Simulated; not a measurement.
# Ge2Sb: a trial structure relaxed, part 2 of 2

The task: take a trial cell of Ge2Sb to zero force and stress.

DFT PBE, scalar-relativistic, plane waves, PAW. The steps go on from the part before.

## (4) Full relaxation

The end of the coarse run is made exact in the group found at a tolerance of 0.06 Å and reduced to its primitive cell.

Input file input.yaml:

```yaml
crystal:
  lattice:
    - [0.0, 3.3905155081, 3.3905155081]
    - [3.3905155081, 0.0, 3.3905155081]
    - [3.3905155081, 3.3905155081, 0.0]
  atoms:
    - { symbol: Ge, position: [0.75, 0.75, 0.75] }
    - { symbol: Ge, position: [0.5, 0.5, 0.5] }
    - { symbol: Sb, position: [0.0, 0.0, 0.0] }
basis:
  ecutwfc: 420
kpoints:
  mp_grid: { grid: [12, 12, 12] }
hamiltonian:
  xc: pbe
scf:
  occupations: { method: gaussian, width: 0.1 }
output:
  forces: true
  stress: true
  eigenvalues: true
  write_density: true
  write_potential: true
  elf: true
  volumetric_format: npy
relax:
  adjacent_minimum: "off"
  f_tol: 0.01
  max_steps: 80
  cell: { stress_tol: 0.05 }
```

The run is started by

```
$ dft run input.yaml --threads 1 --pin off --max-ram 2560MiB --backend cpu --events-out ev --progress --plain --runs-dir out
```

What it wrote:

```text
Warning: RAYON_NUM_THREADS=1 ignored (pool sized by the plan → 1); use --threads N
Engine: dft, x86_64-unknown-linux-gnu
Pseudopotentials: kind: paw
Pseudopotential: Ge, paw, valence charge 14, recommended cutoff 420 eV (normal), Ge.paw
Pseudopotential: Sb, paw, valence charge 15, recommended cutoff 420 eV (normal), Sb.paw
Functional definition: PBE
  parameter kappa = 0.804
  parameter beta = 0.06672455060314922
  exchange = pbe_x(kappa = kappa, mu = beta*pi^2/3)
  correlation = pbe_c(beta = beta)
Crystal: 3 atoms, lattice volume = 77.952 Å³
Basis set: ecut = 420 eV, 1471 PW (Γ), exchange–correlation on 72×72×72 points (8 copies of the dense FFT grid, shifted against one another)
Bands: 26, of which v1, the nominal top of the filled ones, is band 22 counted from 1 (21 counted from 0)
Symmetry: 24 space group operations
Space group: F-43m (ITA 216), of the structure as read, at distance tolerance 4.3e-5 Å
k-points: 72 of 1728 (time reversal used)
Non-local potential: Ge, projectors of the file, l = 0: 2, l = 1: 2, l = 2: 3, l = 3: 1
Non-local potential: Sb, projectors of the file, l = 0: 2, l = 1: 2, l = 2: 2, l = 3: 2
PAW form: soft (Blöchl's): semilocal exchange-correlation on the pseudo side does not see the compensation charge
PAW one-centre angular grid: Ge, 590 points (default); XC on 64 Gauss nodes
PAW one-centre angular grid: Sb, 590 points (default); XC on 64 Gauss nodes
Initial density: superposition of atomic densities (neutral atoms: chi_scale 0, normalization atom), corrected by the library's trained network
Initial wavefunctions: pseudopotential atomic-orbital guess
Functional: x = pbe(κ = 0.804, μ = 0.2195149727645171), c = pbe(β = 0.06672455060314922)
SCF iter   1: F=—  HF=-15073.372995 eV  |F-HF|=—  |Δ(HF+E_count)|=         —  Δρ=1.57e-3  dr2=3.58e-3  ethr=1.77e-3  ⟨swp⟩=5.8  Hψ=7836  notcnv=0
preconditioner: auto → LDOS  [metal: Δε(μ)=0.046 eV  Ē_g=7.675 eV  σ=0.100 eV  W_gap=0.25  n_scr=14 (ndim 8)  ℏωp=15.2 eV  f_vac=0.042  D(μ)=1.60/eV (n_scr^D=14)  β→1.0]
SCF iter   2: F=—  HF=-15073.371949 eV  |F-HF|=—  |Δ(HF+E_count)|=   1.05e-3  Δρ=8.45e-4  dr2=4.21e-4  ethr=8.31e-6  ⟨swp⟩=2.0  Hψ=4010  notcnv=0
SCF iter   3: F=—  HF=-15073.371878 eV  |F-HF|=—  |Δ(HF+E_count)|=   7.04e-5  Δρ=4.39e-4  dr2=1.19e-4  ethr=9.79e-7  ⟨swp⟩=2.0  Hψ=3420  notcnv=0
SCF iter   4: F=—  HF=-15073.371769 eV  |F-HF|=—  |Δ(HF+E_count)|=   1.09e-4  Δρ=1.16e-4  dr2=1.13e-5  ethr=2.77e-7  ⟨swp⟩=2.0  Hψ=3419  notcnv=0
SCF iter   5: F=—  HF=-15073.371764 eV  |F-HF|=—  |Δ(HF+E_count)|=   5.14e-6  Δρ=3.19e-5  dr2=7.30e-7  ethr=2.62e-8  ⟨swp⟩=2.0  Hψ=3418  notcnv=0
SCF iter   6: F=-15073.371764 eV  HF=-15073.371764 eV  |F-HF|=1.44e-8  |Δ(HF+E_count)|=   2.50e-7  Δρ=6.59e-6  dr2=2.08e-8  ethr=2.33e-10  ⟨swp⟩=10.7  Hψ=13558  notcnv=0
SCF 1 converged in 6 iterations: F = -15073.371764 eV  dr2 = 2.08e-8
relax step   1: F+E_penalty+E_count = -15073.37176364 eV  Δ(F+E_penalty+E_count) = +0.000e0 eV  max|allowed force component| = 2.714e-16 eV/Å  Δτ_max = 0.0000 Å  P = -1.132 GPa  Ω = 77.952 Å³  (6 SCF iters, dr2 threshold 1.00e-7 eV, accepted)
Crystal: 3 atoms, lattice volume = 75.697 Å³
Basis set: ecut = 420 eV, 1459 PW (Γ), exchange–correlation on 72×72×72 points (8 copies of the dense FFT grid, shifted against one another)
Initial density: handed on by an earlier stage of this run
Initial wavefunctions: those handed on with the density
iter 1 solved again at ethr=1.85e-6 eV; its pass at ethr=3.10e-3 eV (dr2=7.97e-4 eV) is discarded
SCF iter   1: F=—  HF=-15073.378286 eV  |F-HF|=—  |Δ(HF+E_count)|=         —  Δρ=6.85e-4  dr2=8.56e-4  ethr=1.85e-6  ⟨swp⟩=2.0  Hψ=9791  notcnv=0
preconditioner: auto → LDOS  [metal: Δε(μ)=0.021 eV  Ē_g=19.611 eV  σ=0.100 eV  W_gap=0.12  n_scr=14 (ndim 8)  ℏωp=24.5 eV  f_vac=0.045  D(μ)=1.45/eV (n_scr^D=8)  β→1.0]
SCF iter   2: F=—  HF=-15073.378113 eV  |F-HF|=—  |Δ(HF+E_count)|=   1.73e-4  Δρ=1.25e-4  dr2=1.89e-5  ethr=1.85e-6  ⟨swp⟩=2.0  Hψ=2233  notcnv=0
SCF iter   3: F=—  HF=-15073.378115 eV  |F-HF|=—  |Δ(HF+E_count)|=   1.62e-6  Δρ=4.83e-5  dr2=1.85e-6  ethr=4.40e-8  ⟨swp⟩=2.0  Hψ=3438  notcnv=0
SCF iter   4: F=—  HF=-15073.378115 eV  |F-HF|=—  |Δ(HF+E_count)|=   3.12e-7  Δρ=2.23e-5  dr2=3.71e-7  ethr=6.98e-10  ⟨swp⟩=11.6  Hψ=17132  notcnv=0
SCF iter   5: F=-15073.378114 eV  HF=-15073.378114 eV  |F-HF|=3.70e-8  |Δ(HF+E_count)|=   2.14e-7  Δρ=6.69e-6  dr2=3.22e-8  ethr=6.98e-10  ⟨swp⟩=8.7  Hψ=12169  notcnv=0
SCF 2 converged in 5 iterations: F = -15073.378114 eV  dr2 = 3.22e-8
relax step   2: F+E_penalty+E_count = -15073.37811441 eV  Δ(F+E_penalty+E_count) = -6.351e-3 eV  max|allowed force component| = 1.962e-16 eV/Å  Δτ_max = 0.0000 Å  P = +0.327 GPa  Ω = 75.697 Å³  energy of the carried Pulay correction = +4.081e-4 eV  (5 SCF iters, dr2 threshold 3.00e-7 eV, accepted)
Crystal: 3 atoms, lattice volume = 76.191 Å³
iter 1 solved again at ethr=8.70e-8 eV; its pass at ethr=3.10e-3 eV (dr2=3.74e-5 eV) is discarded
SCF iter   1: F=—  HF=-15073.378516 eV  |F-HF|=—  |Δ(HF+E_count)|=         —  Δρ=1.55e-4  dr2=4.45e-5  ethr=8.70e-8  ⟨swp⟩=3.0  Hψ=9698  notcnv=0
preconditioner: auto → LDOS  [metal: Δε(μ)=0.021 eV  Ē_g=19.584 eV  σ=0.100 eV  W_gap=0.12  n_scr=14 (ndim 8)  ℏωp=24.4 eV  f_vac=0.047  D(μ)=1.48/eV (n_scr^D=14)  β→1.0]
SCF iter   2: F=—  HF=-15073.378505 eV  |F-HF|=—  |Δ(HF+E_count)|=   1.10e-5  Δρ=2.99e-5  dr2=1.04e-6  ethr=8.70e-8  ⟨swp⟩=2.0  Hψ=2278  notcnv=0
SCF iter   3: F=-15073.378505 eV  HF=-15073.378505 eV  |F-HF|=1.25e-7  |Δ(HF+E_count)|=   1.41e-7  Δρ=1.37e-5  dr2=1.39e-7  ethr=6.23e-10  ⟨swp⟩=10.7  Hψ=14067  notcnv=0
SCF 3 converged in 3 iterations: F = -15073.378505 eV  dr2 = 1.39e-7
relax step   3: F+E_penalty+E_count = -15073.37850530 eV  Δ(F+E_penalty+E_count) = -3.909e-4 eV  max|allowed force component| = 3.444e-16 eV/Å  Δτ_max = 0.0000 Å  P = -0.013 GPa  Ω = 76.191 Å³  energy of the carried Pulay correction = +3.177e-4 eV  (3 SCF iters, dr2 threshold 2.68e-7 eV, accepted)
Basis set: ecut = 420 eV, 1459 PW (Γ), exchange–correlation on 64×64×64 points (8 copies of the dense FFT grid, shifted against one another)
Initial wavefunctions: pseudopotential atomic-orbital guess (no wavefunctions were taken with the density)
iter 1 solved again at ethr=1.68e-7 eV; its pass at ethr=3.10e-3 eV (dr2=7.24e-5 eV) is discarded
SCF iter   1: F=—  HF=-15073.378179 eV  |F-HF|=—  |Δ(HF+E_count)|=         —  Δρ=2.41e-5  dr2=2.28e-7  ethr=1.68e-7  ⟨swp⟩=2.9  Hψ=12097  notcnv=0
preconditioner: auto → LDOS  [metal: Δε(μ)=0.021 eV  Ē_g=19.585 eV  σ=0.100 eV  W_gap=0.12  n_scr=14 (ndim 8)  ℏωp=24.4 eV  f_vac=0.047  D(μ)=1.48/eV (n_scr^D=14)  β→1.0]
SCF iter   2: F=—  HF=-15073.378179 eV  |F-HF|=—  |Δ(HF+E_count)|=   1.89e-7  Δρ=1.20e-5  dr2=7.64e-8  ethr=5.30e-10  ⟨swp⟩=2.4  Hψ=3481  notcnv=0
SCF iter   3: F=—  HF=-15073.378179 eV  |F-HF|=—  |Δ(HF+E_count)|=   6.44e-8  Δρ=2.78e-6  dr2=3.63e-9  ethr=1.78e-10  ⟨swp⟩=2.0  Hψ=3437  notcnv=0
SCF iter   4: F=—  HF=-15073.378179 eV  |F-HF|=—  |Δ(HF+E_count)|=   3.59e-9  Δρ=1.02e-6  dr2=8.84e-10  ethr=8.45e-12  ⟨swp⟩=2.0  Hψ=3079  notcnv=0
SCF iter   5: F=—  HF=-15073.378179 eV  |F-HF|=—  |Δ(HF+E_count)|=  2.69e-10  Δρ=2.38e-7  dr2=7.94e-11  ethr=2.05e-12  ⟨swp⟩=2.0  Hψ=3433  notcnv=0
SCF iter   6: F=-15073.378179 eV  HF=-15073.378179 eV  |F-HF|=1.82e-12  |Δ(HF+E_count)|=  2.18e-11  Δρ=3.56e-8  dr2=1.14e-12  ethr=1.00e-12  ⟨swp⟩=6.0  Hψ=7806  notcnv=0
SCF 4 converged in 6 iterations: F = -15073.378179 eV  dr2 = 1.14e-12
relax step   4: F+E_penalty+E_count = -15073.37817914 eV  Δ(F+E_penalty+E_count) = +3.262e-4 eV  max|allowed force component| = 3.175e-16 eV/Å  Δτ_max = 0.0000 Å  P = -0.012 GPa  Ω = 76.191 Å³  stress off target by 1.19e-2 GPa  SCF on the basis re-selected at this cell (its energy is not comparable with the rows above)  (6 SCF iters)
basis re-selected at this cell: Δ(F+E_penalty+E_count) = +3.262e-4 eV, ΔP = +0.001 GPa vs the last step (what re-selecting the basis moved, of the pressure what is left beyond the Pulay correction that the steps carried, after the strain that the cell walked since its last selection, with what the two solves' SCF thresholds leave and, on support functions, any second-order correction that the steps lacked; it is no measure of the basis error at this ecutwfc). The dense FFT grid was sized anew with the basis: this SCF ran on 32×32×32 points, the steps before it on 36×36×36, so part of this shift can come from that change (see relax.cell in the input reference). This SCF's stress stands 1.19e-2 GPa from its target on what of the cell is left free (relax.cell.stress_tol is 5.00e-2 GPa) and its largest allowed force component is 3.17e-16 eV/Å (relax.f_tol is 1.00e-2 eV/Å): within both
SCF converged after 6 iterations
Free energy (F): -15073.378179 eV
Harris-Foulkes:  -15073.378179 eV  (|F-HF|=1.82e-12)
Internal energy: -15073.370792 eV  (E = F + TS)
E sigma→0 (E₀):  -15073.374486 eV
Entropy (-TS):   -0.007387 eV (-2.462 meV/atom)
Fermi energy:    9.127684 eV
--- Per-component energies (eV) ---
  E_band       = -465.677914
  E_kinetic    = 425.493200
  E_local      = -6410.224499  (includes V_loc(G=0)·N_el)
  E_nonlocal   = 1191.331425
  E_hartree    = 2828.111920
  E_xc         = -288.629827
  E_vxc        = -223.830051  (∫ρ·V_xc dr)
  E_paw        = -8606.574768  (= ΣΔE_a)
  E_vpaw       = -1104.672394  (= ΣTr[D̂ρ^β])
  E_aug_tail   = 0.000530  (compensation charges beyond the density's cutoff)
  E_ewald      = -4212.878773
  E_smearing   = -0.007387  (= −TS)
  E_closure    = 0.000000  (closes the sum)
  Σ components = -15073.378179   (vs F -15073.378179, Δ=0.00e0)
--- Forces (eV/Å), atoms counted from 1 ---
  atom   1  Ge     0.00000000     0.00000000     0.00000000
  atom   2  Ge     0.00000000     0.00000000     0.00000000
  atom   3  Sb    -0.00000000    -0.00000000    -0.00000000
  max |Σ_I F_I| component: 8.33e-17 eV/Å
--- Stress (GPa, compression-positive) ---
       -0.011925      -0.000000      -0.000000
       -0.000000      -0.011925      -0.000000
       -0.000000       0.000000      -0.011925
  P = ⅓ Tr σ = -0.0119 GPa (-0.119 kbar)
--- Band table (eV; the first three rows and the last of 72) ---
  k-point 0: bands = ["-20.1615", "-20.1615", "-20.1615", "-20.1525", "-20.1525", "-15.7213", "-15.7213", "-15.7213", "-15.7124", "-15.7124", "-15.6438", "-15.6438", "-15.6438", "-15.6393", "-15.6393", "-3.3829", "3.1060", "5.0788", "7.1991", "7.1991", "7.1991", "7.9339", "7.9339", "7.9339", "12.0365", "12.0365"]
  k-point 1: bands = ["-20.1615", "-20.1615", "-20.1615", "-20.1524", "-20.1524", "-15.7220", "-15.7220", "-15.7210", "-15.7118", "-15.7118", "-15.6441", "-15.6441", "-15.6441", "-15.6389", "-15.6389", "-3.3198", "2.9416", "4.7876", "6.9673", "7.0331", "7.0331", "8.1034", "8.1034", "8.7485", "11.8942", "11.8942"]
  k-point 2: bands = ["-20.1615", "-20.1614", "-20.1614", "-20.1524", "-20.1524", "-15.7233", "-15.7233", "-15.7203", "-15.7103", "-15.7103", "-15.6450", "-15.6449", "-15.6449", "-15.6381", "-15.6381", "-3.1316", "2.4512", "4.1921", "6.7576", "6.7576", "7.1073", "8.3447", "8.3447", "9.9571", "11.7492", "11.7492"]
  k-point 71: bands = ["-20.1613", "-20.1610", "-20.1600", "-20.1526", "-20.1518", "-15.7315", "-15.7308", "-15.7077", "-15.7049", "-15.7042", "-15.6562", "-15.6499", "-15.6478", "-15.6331", "-15.6308", "-0.4743", "0.0153", "0.5667", "4.1265", "7.2263", "7.8450", "8.9949", "11.1942", "12.5499", "13.0075", "13.9105"]
--- Relaxed structure (3 steps of the walk, 3 accepted, 1 SCFs on fresh bases) ---
  F+E_penalty+E_count = -15073.37817914 eV   max|allowed force component| = 3.175e-16 eV/Å   (the final SCF, on the basis selected at the relaxed cell)
  cell:  # Å, volume = 76.1909 Å³
    - [1.6305190505265893e-33, 3.3647875361953736, 3.3647875361953736]
    - [3.3647875361953736, 6.21635388013262e-33, 3.3647875361953736]
    - [3.3647875361953736, 3.3647875361953736, 9.06976221855415e-33]
  atoms:
    - { symbol: Ge, position: [0.75, 0.75, 0.75] }
    - { symbol: Ge, position: [0.5, 0.5, 0.5] }
    - { symbol: Sb, position: [-3.784924644990516e-34, 1.6547950897066411e-34, 7.749332428435505e-34] }
```

Run time: 46 s. Hardware: 1 thread of Intel Xeon Platinum 8488C (Sapphire Rapids), shared host; peak memory 0.48 GiB.

Step by step:

```csv
step,E - E(step 1) (eV/cell),largest force component (eV/Å),pressure (GPa),volume (Å³)
1,0.0000,0.0000,-1.13,77.95
2,-0.0063,0.0000,0.33,75.70
3,-0.0067,0.0000,-0.01,76.19
4,-0.0064,0.0000,-0.01,76.19
```

Step 1 is the start. Step 4 repeats the geometry before it on a plane-wave basis chosen anew for that cell, so its energy need not be comparable with the rows above.

Lengths and angles in the start's conventional setting:

|  | before | after | change |
| --- | --- | --- | --- |
| a (Å) | 6.781 | 6.730 | -0.8 % |
| b (Å) | 6.781 | 6.730 | -0.8 % |
| c (Å) | 6.781 | 6.730 | -0.8 % |
| volume (Å³/atom) | 25.98 | 25.40 | -2.3 % |
| shortest distance (Å) | 2.936 | 2.914 | -0.8 % |
| space group (0.01 Å) | F-43m | F-43m | same |

Forces and stress were held to the start's 24 operations: a distortion of lower symmetry was not tested.

The maps below are laid out on this run's own conventional cell (a, b, c = 6.730, 6.730, 6.730 Å).

Density in a lattice plane of the grid's cell (edges 6.73 and 6.73 Å, at 0.000 of the third edge), which holds Ge and Sb.

Ten even steps from '0' (0.07 e/Å³) to '9' (56.31 e/Å³):
```
210000000001310000000001
000000000000000000000000
000000000000000000000000
000000000000000000000000
000000000000000000000000
000000000000000000000000
000000000000000000000000
000000000000000000000000
310000000001210000000001
940000000002420000000004
310000000001210000000001
000000000000000000000000
000000000000000000000000
000000000000000000000000
000000000000000000000000
000000000000000000000000
000000000000000000000000
000000000000000000000000
210000000001310000000001
420000000004940000000002
```
Columns run along the first of these edges and rows up along the second, over one cell in 24 and 20 even steps from the bottom left corner. Atoms in the plane (fractional): Ge at (0.00, 0.50), Ge at (0.50, 0.00), Sb at (0.00, 0.00), Sb at (0.50, 0.50).

ELF in the same plane.

Values, 12 rows by 12 columns:
```
0.12 0.31 0.45 0.27 0.43 0.40 0.21 0.40 0.43 0.27 0.45 0.31
0.42 0.45 0.33 0.18 0.26 0.43 0.45 0.43 0.26 0.18 0.33 0.45
0.32 0.27 0.18 0.16 0.18 0.27 0.32 0.27 0.18 0.16 0.18 0.27
0.45 0.43 0.26 0.18 0.33 0.45 0.42 0.45 0.33 0.18 0.26 0.43
0.21 0.40 0.43 0.27 0.45 0.31 0.12 0.31 0.45 0.27 0.43 0.40
0.38 0.21 0.45 0.32 0.42 0.12 0.00 0.12 0.42 0.32 0.45 0.21
0.21 0.40 0.43 0.27 0.45 0.31 0.12 0.31 0.45 0.27 0.43 0.40
0.45 0.43 0.26 0.18 0.33 0.45 0.42 0.45 0.33 0.18 0.26 0.43
0.32 0.27 0.18 0.16 0.18 0.27 0.32 0.27 0.18 0.16 0.18 0.27
0.42 0.45 0.33 0.18 0.26 0.43 0.45 0.43 0.26 0.18 0.33 0.45
0.12 0.31 0.45 0.27 0.43 0.40 0.21 0.40 0.43 0.27 0.45 0.31
0.00 0.12 0.42 0.32 0.45 0.21 0.38 0.21 0.45 0.32 0.42 0.12
```
Columns run along the first of these edges and rows up along the second, over one cell in 12 and 12 even steps from the bottom left corner. Atoms in the plane (fractional): Ge at (0.00, 0.50), Ge at (0.50, 0.00), Sb at (0.00, 0.00), Sb at (0.50, 0.50).

Both are smooth fields of the valence electrons: close to the nuclei they are not physical.

Maxima of ELF outside the ion cores: 0.49 on the Sb–Ge line, 1.4 Å from Sb; 0.48 beside Sb, off the lines to its neighbours, 1.4 Å from Sb; 0.48 on the Ge–Ge line, 1.2 Å from Ge.

## (5) A run with other settings

Input file input.yaml:

```yaml
crystal:
  lattice:
    - [0.0, 3.3647875362, 3.3647875362]
    - [3.3647875362, 0.0, 3.3647875362]
    - [3.3647875362, 3.3647875362, 0.0]
  atoms:
    - { symbol: Ge, position: [0.75, 0.75, 0.75] }
    - { symbol: Ge, position: [0.5, 0.5, 0.5] }
    - { symbol: Sb, position: [0.0, 0.0, 0.0] }
basis:
  ecutwfc: 420
kpoints:
  mp_grid: { grid: [12, 12, 12] }
hamiltonian:
  xc: pbe96
scf:
  occupations: { method: gaussian, width: 0.1 }
  max_iter: 60
output:
  forces: true
  eigenvalues: true
  stress: true
```

The run is started by

```
$ dft run input.yaml --threads 1 --pin off --max-ram 2560MiB --backend cpu --events-out ev --progress --plain --runs-dir out
```

What it wrote:

```text
Error: YAML parse error: error: line 15 column 7: hamiltonian.xc: unknown variant `pbe96`, expected one of `lda`, `lda-pw`, `pw92`, `pbe`, `pbesol`, `rpbe`, `revpbe`, `blyp`, `pbe0`, `revpbe0`, `b3lyp`, `b3lyp5`, `hse06`, `wpbeh`, `hiss`, `lc_wpbe`, `cam_b3lyp`, `hf`, `r2scan`, `r2scanh`, `r2scan0`, `r2scan50`
  --> <input>:15:7
   |
13 |   mp_grid: { grid: [12, 12, 12] }
14 | hamiltonian:
15 |   xc: pbe96
   |       ^ hamiltonian.xc: unknown variant `pbe96`, expected one of `lda`, `lda-pw`, `pw92`, `pbe`, `pbesol`, `rpbe`, `revpbe`, `blyp`, `pbe0`, `revpbe0`, `b3lyp`, `b3lyp5`, `hse06`, `wpbeh`, `hiss`, `lc_wpbe`, `cam_b3lyp`, `hf`, `r2scan`, `r2scanh`, `r2scan0`, `r2scan50`
16 | scf:
17 |   occupations: { method: gaussian, width: 0.1 }
   |
```

Wall time 0.02 s (1 thread of Intel Xeon Platinum 8488C (Sapphire Rapids), shared host); peak memory 0.029 GiB.

## (6) Why it ended so

The program refused the input before any cycle. It says: «line 15 column 7: hamiltonian.xc: unknown variant `pbe96`, expected one of `lda`, `lda-pw`, `pw92`, `pbe`, `pbesol`, `rpbe`, `revpbe`, `blyp`, ...»

The suspect setting: hamiltonian.xc is pbe96. The functional or method isn't one that the program knows by that name.

The cure: set hamiltonian.xc to pbe. Any name on the list would pass the check; a listed functional of a like name need not be the same functional.

## (7) Summary of results

The summary covers parts 1 to 2. Changes of volume or cell count from the first structure of part 1.

```
                              quantity                                                                      value
symmetry at the end (tolerance 0.05 Å)                                                space group F-43m (No. 216)
                     conventional cell  a = 6.730 Å, b = 6.730 Å, c = 6.730 Å, α = 90.00°, β = 90.00°, γ = 90.00°
                                volume                                                              25.40 Å³/atom
              energy over the elements                                                              +0.36 eV/atom
                       gap on the mesh                                                               none (metal)
```

What this shows: The space group F-43m (No. 216) is kept, and the volume per atom grows by 0.6 % from the first guess. The formation energy is positive, so the separate elements lie lower. No finished test with a distortion of lower symmetry is shown, so the end may be a saddle point. Spin-orbit coupling is left out for Sb.
